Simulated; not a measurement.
# Mn3N: a trial structure relaxed

Where does Mn3N go from the start given, anti-BiF3 (D0_3) type (Fm-3m, No. 225)?

Program: an electronic-structure code. Level of theory: DFT PBE, scalar-relativistic, plane waves, PAW. These are calculated values, not measurements.

## (1) The starting structure

It takes space group Fm-3m (No. 225, cubic). The conventional cell has a = 5.951 Å, b = 5.951 Å, c = 5.951 Å, α = 90.00°, β = 90.00°, γ = 90.00°. Around Mn (site symmetry m-3m) lie 8 Mn at 2.58 Å. Mn (site symmetry -43m) is surrounded by 4 Mn at 2.58 Å and 4 N at 2.58 Å. N (site symmetry m-3m) has 8 Mn at 2.58 Å as nearest neighbours.

Structure file:

```cif
data_structure
_symmetry_space_group_name_H-M 'Fm-3m'
_symmetry_Int_Tables_number 225
_cell_length_a 5.9513
_cell_length_b 5.9513
_cell_length_c 5.9513
_cell_angle_alpha 90.000
_cell_angle_beta 90.000
_cell_angle_gamma 90.000
_cell_volume 210.78
loop_
_atom_site_label
_atom_site_type_symbol
_atom_site_symmetry_multiplicity
_atom_site_Wyckoff_symbol
_atom_site_fract_x
_atom_site_fract_y
_atom_site_fract_z
_atom_site_occupancy
Mn1 Mn 4 b 0.50000 0.00000 0.00000 1
Mn2 Mn 8 c 0.25000 0.75000 0.75000 1
N1 N 4 a 0.00000 0.00000 0.00000 1
```

This is candidate A: anti-BiF3 (D0_3) type (Fm-3m, No. 225).

## (2) Probe: one point at the start (candidate A)

input.yaml reads:

```yaml
crystal:
  lattice:
    - [0.0, 2.9756576131, 2.9756576131]
    - [2.9756576131, 0.0, 2.9756576131]
    - [2.9756576131, 2.9756576131, 0.0]
  atoms:
    - { symbol: Mn, position: [0.5, 0.5, 0.5], spin: 4.0 }
    - { symbol: Mn, position: [0.25, 0.25, 0.25], spin: 4.0 }
    - { symbol: Mn, position: [0.75, 0.75, 0.75], spin: 4.0 }
    - { symbol: "N", position: [0.0, 0.0, 0.0] }
basis:
  ecutwfc: 420
kpoints:
  mp_grid: { grid: [6, 6, 6] }
hamiltonian:
  xc: pbe
scf:
  occupations: { method: gaussian, width: 0.1 }
  lower_state_search: "off"
output:
  forces: true
  stress: true
  eigenvalues: true
  populations: true
magnetization:
  spin_polarized: true
```

Launch:

```sh
> dft run input.yaml --threads 1 --pin off --max-ram 2560MiB --backend cpu --events-out ev --progress --plain --runs-dir out
```

What it wrote, shortened:

```text
[...]
SCF converged after 45 iterations
Magnetization: 3.6499 μB (26.8249 up, 23.1751 down)
Absolute magnetization: 10.6524 μB (∫|ρ↑−ρ↓|, with the PAW one-centre terms)
Spin contamination: 3.2158 ħ² per cell (⟨S²⟩ above its minimum at these occupations)
Per-site moments (μB) at R_I (Å): [(-3.3268247319252473, 1.063010472937531), (3.361867619575581, 1.0630104729375311), (3.3618676195755803, 1.063010472937531), (0.021458530363836333, 1.063010472937531)]
Free energy (F): -12076.527310 eV
[...]
E sigma→0 (E₀):  -12076.513480 eV
Entropy (-TS):   -0.027660 eV (-6.915 meV/atom)
Fermi energy:    13.585267 eV
[...]
--- Forces (eV/Å), atoms counted from 1 ---
  atom   1  Mn     0.00000000    -0.00000000    -0.00000000
  atom   2  Mn    -0.00000000    -0.00000000    -0.00000000
  atom   3  Mn     0.00000000     0.00000000     0.00000000
  atom   4  N     -0.00000000     0.00000000    -0.00000000
[...]
--- Stress (GPa, compression-positive) ---
      -12.002089       0.000000       0.000000
        0.000000     -12.002089      -0.000000
        0.000000      -0.000000     -12.002089
  P = ⅓ Tr σ = -12.0021 GPa (-120.021 kbar)
--- Band table (eV; the first three rows and the last of 32) ---
[...]
--- Löwdin populations: 4 sites ---
  site symbol       q [e]    m [muB]
     0     Mn     14.6028    -3.6645
     1     Mn     14.4364     3.6256
     2     Mn     14.4364     3.6256
     3      N      6.0316     0.0490
  spilling = 0.009857 (of n_electrons = 50.000000)
```

Run time: 48 s. Hardware: 1 thread of Arm Neoverse V1, shared host; peak memory 0.43 GiB.

Per atom:

| atom | moment in the atom's sphere (μB) | Löwdin electrons |
| --- | --- | --- |
| Mn1 | -3.33 | 14.60 |
| Mn2 | 3.36 | 14.44 |
| Mn3 | 3.36 | 14.44 |
| N4 | 0.02 | 6.03 |

The Löwdin counts miss 0.49 of the 50 electrons, which the atomic orbitals do not span, so they are no charges.

From the probe: pressure -12.0 GPa, largest force 0.00 eV/Å, gap on this mesh none (metal). Stress or forces are large, so a loose relaxation on a coarse mesh comes first.

## (3) A loose first relaxation (candidate A)

Changes to input.yaml since step 2:

```diff
@@ -6,5 +6,5 @@
   atoms:
-    - { symbol: Mn, position: [0.5, 0.5, 0.5], spin: 4.0 }
-    - { symbol: Mn, position: [0.25, 0.25, 0.25], spin: 4.0 }
-    - { symbol: Mn, position: [0.75, 0.75, 0.75], spin: 4.0 }
+    - { symbol: Mn, position: [0.5, 0.5, 0.5], spin: -3.66 }
+    - { symbol: Mn, position: [0.25, 0.25, 0.25], spin: 3.7 }
+    - { symbol: Mn, position: [0.75, 0.75, 0.75], spin: 3.7 }
     - { symbol: "N", position: [0.0, 0.0, 0.0] }
@@ -26 +26,6 @@
   spin_polarized: true
+relax:
+  adjacent_minimum: "off"
+  f_tol: 0.04
+  max_steps: 70
+  cell: { stress_tol: 0.4 }
```

Launch:

```sh
> dft run input.yaml --threads 1 --pin off --max-ram 2560MiB --backend cpu --events-out ev --progress --plain --runs-dir out
```

What it wrote:

```text
Warning: RAYON_NUM_THREADS=1 ignored (pool sized by the plan → 1); use --threads N
Engine: dft, aarch64-unknown-linux-gnu
Pseudopotentials: kind: paw
Pseudopotential: Mn, paw, valence charge 15, recommended cutoff 420 eV (normal), Mn.paw
Pseudopotential: N, paw, valence charge 5, recommended cutoff 420 eV (normal), N.paw
Functional definition: PBE
  parameter kappa = 0.804
  parameter beta = 0.06672455060314922
  exchange = pbe_x(kappa = kappa, mu = beta*pi^2/3)
  correlation = pbe_c(beta = beta)
Crystal: 4 atoms, lattice volume = 52.696 Å³
Basis set: ecut = 420 eV, 965 PW (Γ), exchange–correlation on 60×60×60 points (8 copies of the dense FFT grid, shifted against one another)
Bands: 37, of which v1, the nominal top of the filled ones, is band 25 counted from 1 (24 counted from 0)
Symmetry: 48 space group operations
Space group: Fm-3m (ITA 225), of the structure as read, at distance tolerance 3.7e-5 Å
Magnetic group: BNS 225.116 (UNI 1618), of the structure as read, at distance tolerance 3.7e-5 Å
k-points: 16 of 216
Non-local potential: Mn, projectors of the file, l = 0: 3, l = 1: 2, l = 2: 3, l = 3: 1
Non-local potential: N, projectors of the file, l = 0: 2, l = 1: 2, l = 2: 1
PAW form: soft (Blöchl's): semilocal exchange-correlation on the pseudo side does not see the compensation charge
PAW one-centre angular grid: Mn, 590 points (default); XC on 64 Gauss nodes
PAW one-centre angular grid: N, 110 points (default); XC on 64 Gauss nodes
Initial density: superposition of atomic densities (chi_scale 0.1, normalization cell, long waves kept (reshape's long-wave potential 0.00 eV rms))
Starting moments: Σ|m| = 11.06 μB on 3 of 4 sites
Initial wavefunctions: pseudopotential atomic-orbital guess
Functional: x = pbe(κ = 0.804, μ = 0.2195149727645171), c = pbe(β = 0.06672455060314922)
SCF iter   1: F=—  HF=-12080.345148 eV  |F-HF|=—  |Δ(HF+E_count)|=         —  Δρ=1.36e-1 (↑1.36e-1 ↓9.46e-2)  dr2=3.58e1  dr2_m=4.51e-1  M=3.979 μB ∫|m|=9.732 μB  β_m=0.30  ethr=3.10e-3  ⟨swp⟩=4.7  Hψ=3787  notcnv=0  defer=4
preconditioner: auto → Kerker (q_TF=auto, 2.705 Å⁻¹)  [metal: Δε(μ)=0.016 eV  Ē_g=7.034 eV  σ=0.100 eV  W_gap=0.09  n_scr=14 (ndim 8)  ℏωp=26.1 eV  f_vac=0.000  D(μ)=7.73/eV (n_scr^D=112)]
spin=Collinear: Kerker preconditioning applied to the charge; magnetization (m = ρ↑ − ρ↓) channel mixes plain (no charge-response kernel on spin).
SCF iter   2: F=—  HF=-12076.800578 eV  |F-HF|=—  |Δ(HF+E_count)|=    3.54e0  Δρ=4.79e-2 (↑4.23e-2 ↓4.79e-2)  dr2=3.70e0  dr2_m=4.71e-2  M=3.355 μB ∫|m|=10.351 μB  β_m=0.30  ethr=3.10e-3  ⟨swp⟩=3.0  Hψ=2568  notcnv=0  defer=101
Mixer restart at iter 2: flushing history
spin-set hold released at iteration 2 (the charge has settled, or the pull on large starting moments outlasts its swing): the magnetisation degrees of freedom join the quasi-Newton model from the next iteration; the mixer history was flushed
SCF iter   3: F=—  HF=-12076.724415 eV  |F-HF|=—  |Δ(HF+E_count)|=   7.62e-2  Δρ=4.90e-2 (↑4.90e-2 ↓3.32e-2)  dr2=4.06e0  dr2_m=1.09e-1  M=4.425 μB ∫|m|=10.454 μB  β_m=0.24  ethr=3.10e-3  ⟨swp⟩=2.6  Hψ=2220  notcnv=0  defer=105
SCF iter   4: F=—  HF=-12076.512646 eV  |F-HF|=—  |Δ(HF+E_count)|=   2.12e-1  Δρ=1.23e-2 (↑1.23e-2 ↓8.55e-3)  dr2=1.10e-1  dr2_m=1.49e-2  M=3.697 μB ∫|m|=10.519 μB  β_m=0.36  ethr=3.10e-3  ⟨swp⟩=2.3  Hψ=1519  notcnv=0  defer=108
SCF iter   5: F=—  HF=-12076.519376 eV  |F-HF|=—  |Δ(HF+E_count)|=   6.73e-3  Δρ=5.28e-3 (↑5.28e-3 ↓4.81e-3)  dr2=4.12e-2  dr2_m=5.04e-3  M=3.714 μB ∫|m|=10.578 μB  β_m=0.45  ethr=2.20e-4  ⟨swp⟩=2.2  Hψ=1909  notcnv=0  defer=106
SCF iter   6: F=—  HF=-12076.527456 eV  |F-HF|=—  |Δ(HF+E_count)|=   8.08e-3  Δρ=5.27e-3 (↑5.27e-3 ↓3.15e-3)  dr2=2.45e-2  dr2_m=1.56e-3  M=3.699 μB ∫|m|=10.629 μB  β_m=0.40  ethr=8.23e-5  ⟨swp⟩=2.0  Hψ=1618  notcnv=0  defer=106
SCF iter   7: F=—  HF=-12076.527332 eV  |F-HF|=—  |Δ(HF+E_count)|=   1.25e-4  Δρ=2.47e-3 (↑2.47e-3 ↓1.03e-3)  dr2=3.09e-3  dr2_m=7.37e-4  M=3.669 μB ∫|m|=10.641 μB  β_m=0.58  ethr=4.90e-5  ⟨swp⟩=2.7  Hψ=1771  notcnv=0  defer=106
SCF iter   8: F=—  HF=-12076.527163 eV  |F-HF|=—  |Δ(HF+E_count)|=   1.68e-4  Δρ=1.23e-3 (↑1.23e-3 ↓6.30e-4)  dr2=5.26e-4  dr2_m=3.38e-4  M=3.662 μB ∫|m|=10.650 μB  β_m=0.61  ethr=6.17e-6  ⟨swp⟩=1.6  Hψ=1172  notcnv=0  defer=106
SCF iter   9: F=—  HF=-12076.527228 eV  |F-HF|=—  |Δ(HF+E_count)|=   6.47e-5  Δρ=7.15e-4 (↑7.15e-4 ↓5.68e-4)  dr2=1.32e-4  dr2_m=1.74e-4  M=3.661 μB ∫|m|=10.650 μB  β_m=0.81  ethr=1.05e-6  ⟨swp⟩=1.7  Hψ=1270  notcnv=0  defer=106
SCF iter  10: F=—  HF=-12076.527295 eV  |F-HF|=—  |Δ(HF+E_count)|=   6.72e-5  Δρ=5.46e-4 (↑5.46e-4 ↓2.18e-4)  dr2=1.03e-4  dr2_m=6.41e-5  M=3.657 μB ∫|m|=10.652 μB  β_m=0.90  ethr=2.64e-7  ⟨swp⟩=2.3  Hψ=1389  notcnv=0  defer=106
SCF iter  11: F=—  HF=-12076.527316 eV  |F-HF|=—  |Δ(HF+E_count)|=   2.05e-5  Δρ=3.08e-4 (↑3.08e-4 ↓1.25e-4)  dr2=3.97e-5  dr2_m=1.99e-5  M=3.653 μB ∫|m|=10.652 μB  β_m=0.95  ethr=2.06e-7  ⟨swp⟩=1.4  Hψ=1119  notcnv=0  defer=106
SCF iter  12: F=—  HF=-12076.527310 eV  |F-HF|=—  |Δ(HF+E_count)|=   5.55e-6  Δρ=6.19e-5 (↑6.19e-5 ↓4.26e-5)  dr2=5.67e-6  dr2_m=1.74e-7  M=3.649 μB ∫|m|=10.653 μB  β_m=0.98  ethr=7.95e-8  ⟨swp⟩=1.5  Hψ=1214  notcnv=0  defer=106
SCF iter  13: F=—  HF=-12076.527312 eV  |F-HF|=—  |Δ(HF+E_count)|=   1.74e-6  Δρ=1.23e-4 (↑1.23e-4 ↓9.60e-5)  dr2=2.54e-5  dr2_m=5.54e-7  M=3.651 μB ∫|m|=10.652 μB  β_m=0.98  ethr=1.13e-8  ⟨swp⟩=2.2  Hψ=1541  notcnv=0  defer=106
SCF iter  14: F=—  HF=-12076.527310 eV  |F-HF|=—  |Δ(HF+E_count)|=   1.75e-6  Δρ=2.05e-5 (↑2.05e-5 ↓1.63e-5)  dr2=6.04e-7  dr2_m=2.26e-8  M=3.650 μB ∫|m|=10.652 μB  β_m=0.94  ethr=1.13e-8  ⟨swp⟩=1.9  Hψ=1237  notcnv=0  defer=106
SCF iter  15: F=—  HF=-12076.527310 eV  |F-HF|=—  |Δ(HF+E_count)|=   3.49e-8  Δρ=9.45e-6 (↑9.45e-6 ↓6.81e-6)  dr2=1.26e-7  dr2_m=4.21e-9  M=3.650 μB ∫|m|=10.652 μB  β_m=0.97  ethr=1.21e-9  ⟨swp⟩=2.0  Hψ=1296  notcnv=0  defer=106
SCF iter  16: F=-12076.527310 eV  HF=-12076.527310 eV  |F-HF|=1.28e-8  |Δ(HF+E_count)|=   6.39e-9  Δρ=2.67e-6 (↑2.67e-6 ↓2.41e-6)  dr2=1.43e-8  dr2_m=4.97e-10  M=3.650 μB ∫|m|=10.652 μB  ethr=2.00e-10  ⟨swp⟩=8.7  Hψ=4404  notcnv=0
SCF 1 converged in 16 iterations: F = -12076.527310 eV  dr2 = 1.43e-8
relax step   1: F+E_penalty+E_count = -12076.52731020 eV  Δ(F+E_penalty+E_count) = +0.000e0 eV  max|allowed force component| = 2.544e-17 eV/Å  Δτ_max = 0.0000 Å  P = -12.002 GPa  Ω = 52.696 Å³  (16 SCF iters, dr2 threshold 1.00e-7 eV, accepted)
[... from here on, the SCF cycles and remarks between the steps are left out ...]
relax step   2: F+E_penalty+E_count = -12076.85254893 eV  Δ(F+E_penalty+E_count) = -3.252e-1 eV  max|allowed force component| = 1.307e-16 eV/Å  Δτ_max = 0.0000 Å  P = -8.330 GPa  Ω = 47.777 Å³  energy of the carried Pulay correction = +7.231e-3 eV  (9 SCF iters, dr2 threshold 4.00e-7 eV, accepted)
relax step   3: F+E_penalty+E_count = -12077.16602681 eV  Δ(F+E_penalty+E_count) = -3.135e-1 eV  max|allowed force component| = 2.544e-17 eV/Å  Δτ_max = 0.0000 Å  P = -7.262 GPa  Ω = 41.020 Å³  energy of the carried Pulay correction = +1.840e-2 eV  (72 SCF iters, dr2 threshold 4.00e-7 eV, accepted)
relax step   4: F+E_penalty+E_count = -12076.79606979 eV  Δ(F+E_penalty+E_count) = +3.700e-1 eV  max|allowed force component| = 7.589e-18 eV/Å  Δτ_max = 0.0000 Å  P = +33.407 GPa  Ω = 34.838 Å³  energy of the carried Pulay correction = +3.014e-2 eV  (13 SCF iters, dr2 threshold 4.00e-7 eV, rejected (line search))
relax step   5: F+E_penalty+E_count = -12077.20421596 eV  Δ(F+E_penalty+E_count) = -3.819e-2 eV  max|allowed force component| = 3.180e-17 eV/Å  Δτ_max = 0.0000 Å  P = -1.660 GPa  Ω = 39.761 Å³  energy of the carried Pulay correction = +2.067e-2 eV  (16 SCF iters, accepted)
relax step   6: F+E_penalty+E_count = -12077.20659761 eV  Δ(F+E_penalty+E_count) = -2.382e-3 eV  max|allowed force component| = 3.007e-17 eV/Å  Δτ_max = 0.0000 Å  P = +0.126 GPa  Ω = 39.403 Å³  energy of the carried Pulay correction = +2.132e-2 eV  (8 SCF iters, dr2 threshold 4.00e-7 eV, accepted)
relax step   7: F+E_penalty+E_count = -12077.19826735 eV  Δ(F+E_penalty+E_count) = +8.330e-3 eV  max|allowed force component| = 3.180e-17 eV/Å  Δτ_max = 0.0000 Å  P = -0.128 GPa  Ω = 39.403 Å³  stress off target by 1.28e-1 GPa  SCF on the basis re-selected at this cell (its energy is not comparable with the rows above)  (9 SCF iters)
basis re-selected at this cell: Δ(F+E_penalty+E_count) = +8.330e-3 eV, ΔP = -0.254 GPa vs the last step (what re-selecting the basis moved, of the pressure what is left beyond the Pulay correction that the steps carried, after the strain that the cell walked since its last selection, with what the two solves' SCF thresholds leave and, on support functions, any second-order correction that the steps lacked; it is no measure of the basis error at this ecutwfc). The dense FFT grid was sized anew with the basis: this SCF ran on 27×27×27 points, the steps before it on 30×30×30, so part of this shift can come from that change (see relax.cell in the input reference). This SCF's stress stands 1.28e-1 GPa from its target on what of the cell is left free (relax.cell.stress_tol is 4.00e-1 GPa) and its largest allowed force component is 3.18e-17 eV/Å (relax.f_tol is 4.00e-2 eV/Å): within both
SCF converged after 9 iterations
Magnetization: -1.2740 μB (24.3630 up, 25.6370 down)
Absolute magnetization: 3.8600 μB (∫|ρ↑−ρ↓|, with the PAW one-centre terms)
Spin contamination: 0.8620 ħ² per cell (⟨S²⟩ above its minimum at these occupations)
Per-site moments (μB) at R_I (Å): [(-2.1803193822539493, 0.9648362751145403), (0.617320118894439, 0.9648362751145406), (0.6173201188944388, 0.9648362751145403), (-0.1953829280139768, 0.9648362751145406)]
Free energy (F): -12077.198267 eV
Harris-Foulkes:  -12077.198267 eV  (|F-HF|=3.58e-10)
Internal energy: -12077.178887 eV  (E = F + TS)
E sigma→0 (E₀):  -12077.188577 eV
Entropy (-TS):   -0.019380 eV (-4.845 meV/atom)
Fermi energy:    18.996609 eV
--- Per-component energies (eV) ---
  E_band       = -492.889332
  E_kinetic    = 1053.283888
  E_local      = -5192.393030  (includes V_loc(G=0)·N_el)
  E_nonlocal   = 769.798543
  E_hartree    = 2153.886150
  E_xc         = -404.118819
  E_vxc        = -517.137012  (∫ρ·V_xc dr)
  E_paw        = -4025.709345  (= ΣΔE_a)
  E_vpaw       = -914.215095  (= ΣTr[D̂ρ^β])
  E_aug_tail   = 0.000047  (compensation charges beyond the density's cutoff)
  E_ewald      = -6431.926321
  E_smearing   = -0.019380  (= −TS)
  E_closure    = 0.000000  (closes the sum)
  Σ components = -12077.198267   (vs F -12077.198267, Δ=0.00e0)
--- Forces (eV/Å), atoms counted from 1 ---
  atom   1  Mn     0.00000000    -0.00000000     0.00000000
  atom   2  Mn    -0.00000000    -0.00000000    -0.00000000
  atom   3  Mn     0.00000000     0.00000000     0.00000000
  atom   4  N      0.00000000     0.00000000    -0.00000000
  max |Σ_I F_I| component: 2.31e-18 eV/Å
--- Stress (GPa, compression-positive) ---
       -0.127973      -0.000000       0.000000
        0.000000      -0.127973       0.000000
        0.000000      -0.000000      -0.127973
  P = ⅓ Tr σ = -0.1280 GPa (-1.280 kbar)
--- Band table (eV; the first three rows and the last of 32) ---
  k-point 0 ↑: bands = ["-60.6578", "-60.5895", "-59.0158", "-29.4803", "-29.4803", "-29.4803", "-29.3771", "-29.3771", "-29.3771", "-27.8344", "-27.8344", "-27.8344", "3.2580", "13.4575", "13.4575", "13.4575", "15.1231", "15.1231", "15.9300", "17.1208", "17.1208", "17.1208", "19.5031", "19.5031", "19.5031", "19.7658", "19.7658", "19.7658", "19.8623", "19.8623", "20.8959", "20.8959", "28.0030", "28.0030", "28.0030", "30.7500", "30.7500"]
[... 3 lines left out ...]
--- Relaxed structure (6 steps of the walk, 5 accepted, 1 SCFs on fresh bases) ---
  F+E_penalty+E_count = -12077.19826735 eV   max|allowed force component| = 3.180e-17 eV/Å   (the final SCF, on the basis selected at the relaxed cell)
  cell:  # Å, volume = 39.4028 Å³
    - [1.655995910691067e-33, 2.7008411304790103, 2.7008411304790103]
    - [2.7008411304790103, 9.362746110445646e-34, 2.7008411304790103]
    - [2.7008411304790103, 2.7008411304790103, 1.0891357720314324e-33]
  atoms:
    - { symbol: Mn, position: [0.5, 0.5, 0.5] }
    - { symbol: Mn, position: [0.25, 0.25, 0.25] }
    - { symbol: Mn, position: [0.7499999999999999, 0.7499999999999999, 0.7499999999999999] }
    - { symbol: N, position: [2.0036063918270054e-33, -3.041857990063332e-33, -2.5758606942199088e-33] }
--- Löwdin populations: 4 sites ---
  site symbol       q [e]    m [muB]
     0     Mn     14.5661    -2.3962
     1     Mn     14.6086     0.6718
     2     Mn     14.6086     0.6718
     3      N      5.8254    -0.2066
  spilling = 0.007825 (of n_electrons = 50.000000)
```

It took 53 s on 1 thread of Arm Neoverse V1, shared host; peak memory 0.35 GiB.

Relaxation path:

| step | E - E(step 1) (eV/cell) | largest force component (eV/Å) | pressure (GPa) | volume (Å³) |
| --- | --- | --- | --- | --- |
| 1 | 0.0000 | 0.0000 | -12.00 | 52.70 |
| 2 | -0.3252 | 0.0000 | -8.33 | 47.78 |
| 3 | -0.6387 | 0.0000 | -7.26 | 41.02 |
| 4 | -0.2688 | 0.0000 | 33.41 | 34.84 |
| 5 | -0.6769 | 0.0000 | -1.66 | 39.76 |
| 6 | -0.6793 | 0.0000 | 0.13 | 39.40 |
| 7 | -0.6710 | 0.0000 | -0.13 | 39.40 |

Step 1 is the start. Step 7 repeats the geometry before it on a plane-wave basis chosen anew for that cell, so its energy need not be comparable with the rows above. Step 4 was tried and not accepted.

Lengths and angles in the start's conventional setting:

|  | before | after | change |
| --- | --- | --- | --- |
| a (Å) | 5.951 | 5.402 | -9.2 % |
| b (Å) | 5.951 | 5.402 | -9.2 % |
| c (Å) | 5.951 | 5.402 | -9.2 % |
| volume (Å³/atom) | 13.17 | 9.85 | -25.2 % |
| shortest distance (Å) | 2.577 | 2.339 | -9.2 % |
| space group (0.01 Å) | Fm-3m | Fm-3m | same |

The run keeps the 48 symmetry operations of the start, so it could not have lowered the symmetry.

Per atom:

| atom | moment in the atom's sphere (μB) | Löwdin electrons |
| --- | --- | --- |
| Mn1 | -2.18 | 14.57 |
| Mn2 | 0.62 | 14.61 |
| Mn3 | 0.62 | 14.61 |
| N4 | -0.20 | 5.83 |

The Löwdin counts miss 0.39 of the 50 electrons, which the atomic orbitals do not span, so they are no charges.

(Continued in part 2 of 3.)
